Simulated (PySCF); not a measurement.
# GeSiH6O2 (SMILES O[SiH2][O][GeH3]): PBE/cc-pVDZ

What is the vertical ionisation energy of GeSiH6O2 at PBE/cc-pVDZ? The job is set up through a Python script.

The calculation is run with PySCF 2.14.0.

**1. Starting point**

The species is GeSiH6O2 (10 atoms), meant as a singlet with charge 0. As SMILES, `O[SiH2][O][GeH3]`. Geometry: relaxed at PBE0-D4/def2-TZVP. This is one conformer, not always the lowest.

Bond lengths: O1–Si2 1.644 Å, Si2–O3 1.628 Å, O3–Ge4 1.779 Å, O1–H5 0.958 Å, Si2–H6 1.482 Å, Si2–H7 1.484 Å, Ge4–H8 1.536 Å, Ge4–H9 1.533 Å, Ge4–H10 1.538 Å. Some angles: O1–Si2–O3 112.9°, Si2–O3–Ge4 133.2°, O1–Si2–H6 104.1°, O1–Si2–H7 110.7°, O3–Si2–H6 110.8°, O3–Si2–H7 106.1°, Si2–O1–H5 117.7°, O3–Ge4–H8 107.9°, O3–Ge4–H9 105.8°, O3–Ge4–H10 108.6°.

**2. A single-point energy at PBE/cc-pVDZ**

Input file input.py:

```python
# O[SiH2][O][GeH3]
from pyscf import gto, dft

molecule = gto.M(
    atom='''
O       -1.232000       1.292500      -1.194500
Si      -0.170100       1.366700       0.058000
O        0.009600      -0.059300       0.822200
Ge       0.612100      -1.651600       0.304700
H       -2.161700       1.193200      -0.985300
H        1.102700       1.790700      -0.572300
H       -0.637900       2.328200       1.086900
H       -0.584100      -2.461900      -0.216100
H        1.221900      -2.293000       1.556600
H        1.664600      -1.444700      -0.797100
''',
    max_memory=1860,
    basis='cc-pvdz',
    verbose=3,
    spin=0,
)

mf = dft.RKS(molecule, xc='pbe')
mf.conv_tol = 1e-10
mf.grids.level = 1
mf.kernel()
if not mf.converged:
    mf = mf.newton().run(mf.mo_coeff, mf.mo_occ)

e_tot = mf.e_tot
print('E = %.10f Eh' % e_tot)
```

Launch:

```
OMP_NUM_THREADS=1 python input.py
```

Standard output:

```text
converged SCF energy = -2519.9566062347
E = -2519.9566062347 Eh
```

Run time: 6.9 s. Hardware: 1 thread of Arm Neoverse V1, shared host; peak memory 0.37 GiB.

**3. The doublet cation at the same level**

Input file calc.py:

```python
from pyscf import gto, dft

mol = gto.M(
    atom='''
O     -1.232000     1.292500    -1.194500
Si    -0.170100     1.366700     0.058000
O      0.009600    -0.059300     0.822200
Ge     0.612100    -1.651600     0.304700
H     -2.161700     1.193200    -0.985300
H      1.102700     1.790700    -0.572300
H     -0.637900     2.328200     1.086900
H     -0.584100    -2.461900    -0.216100
H      1.221900    -2.293000     1.556600
H      1.664600    -1.444700    -0.797100
''',
    spin=1,
    max_memory=1860,
    verbose=4,
    charge=1,
    basis='cc-pvdz',
)

mf = dft.UKS(mol, xc='pbe')
mf.conv_tol = 1e-10
mf.grids.level = 1
mf.kernel()
if not mf.converged:
    mf = mf.newton().run(mf.mo_coeff, mf.mo_occ)

energy = mf.e_tot
print('E(%s) = %.9f' % ('PBE', energy))
```

Launch:

```
OMP_NUM_THREADS=1 python calc.py
```

Standard output:

```text
PySCF version 2.14.0

[INPUT] num. atoms = 10
[INPUT] num. electrons = 67
[INPUT] charge = 1
[INPUT] spin (= nelec alpha-beta = 2S) = 1
[INPUT] symmetry False subgroup None
[INPUT] Mole.unit = angstrom
[INPUT] Symbol           X                Y                Z      unit          X                Y                Z       unit  Magmom
[INPUT]  1 O     -1.232000000000   1.292500000000  -1.194500000000 AA   -2.328142585464   2.442471016000  -2.257277855793 Bohr   0.0
[INPUT]  2 Si    -0.170100000000   1.366700000000   0.058000000000 AA   -0.321442413789   2.582688694443   0.109604115225 Bohr   0.0
[INPUT]  3 O      0.009600000000  -0.059300000000   0.822200000000 AA    0.018141370796  -0.112060759187   1.553732819617 Bohr   0.0
[INPUT]  4 Ge     0.612100000000  -1.651600000000   0.304700000000 AA    1.156701360846  -3.121071667332   0.575799550155 Bohr   0.0
[INPUT]  5 H     -2.161700000000   1.193200000000  -0.985300000000 AA   -4.085020963472   2.254821211831  -1.861947150534 Bohr   0.0
[INPUT]  6 H      1.102700000000   1.790700000000  -0.572300000000 AA    2.083800997558   3.383932571259  -1.081490261089 Bohr   0.0
[INPUT]  7 H     -0.637900000000   2.328200000000   1.086900000000 AA   -1.205456294860   4.399660363212   2.053943324790 Bohr   0.0
[INPUT]  8 H     -0.584100000000  -2.461900000000  -0.216100000000 AA   -1.103789029358  -4.652316746067  -0.408369815519 Bohr   0.0
[INPUT]  9 H      1.221900000000  -2.293000000000   1.556600000000 AA    2.309056351606  -4.333142003628   2.941547685498 Bohr   0.0
[INPUT] 10 H      1.664600000000  -1.444700000000  -0.797100000000 AA    3.145638106951  -2.730087332159  -1.506300693891 Bohr   0.0

nuclear repulsion = 360.014728788766
number of shells = 39
number of NR pGTOs = 212
number of NR cGTOs = 103
basis = cc-pvdz
ecp = {}

[... 122 lines left out ...]
converged SCF energy = -2519.59461832073  <S^2> = 0.75254091  2S+1 = 2.0025393
E(PBE) = -2519.594618321
```

Wall time 16 s (1 thread of Arm Neoverse V1, shared host); peak memory 0.38 GiB.

**4. Results**

Level: PBE/cc-pVDZ.

```
                                          quantity           value
                    singlet GeSiH6O2: total energy  -2519.95661 Eh
                   singlet GeSiH6O2: dipole moment          1.36 D
                     singlet GeSiH6O2: HOMO energy        -6.87 eV
                     singlet GeSiH6O2: LUMO energy        -0.52 eV
                   singlet GeSiH6O2: HOMO–LUMO gap         6.35 eV
                      doublet cation: total energy  -2519.59462 Eh
doublet cation: HOMO energy (highest over α and β)       -12.84 eV
 doublet cation: LUMO energy (lowest over α and β)       -12.76 eV
                              doublet cation: ⟨S²⟩           0.753
vertical ionisation energy (to the doublet cation)        9.850 eV
```

Removing an electron at fixed nuclei costs 9.85 eV (227 kcal/mol). The negative HOMO energy of the first species, 6.87 eV, lies 2.98 eV below that difference. Mulliken charges (doublet cation) run from -0.34 on O3 to +0.53 on Si2; they depend strongly on the basis.
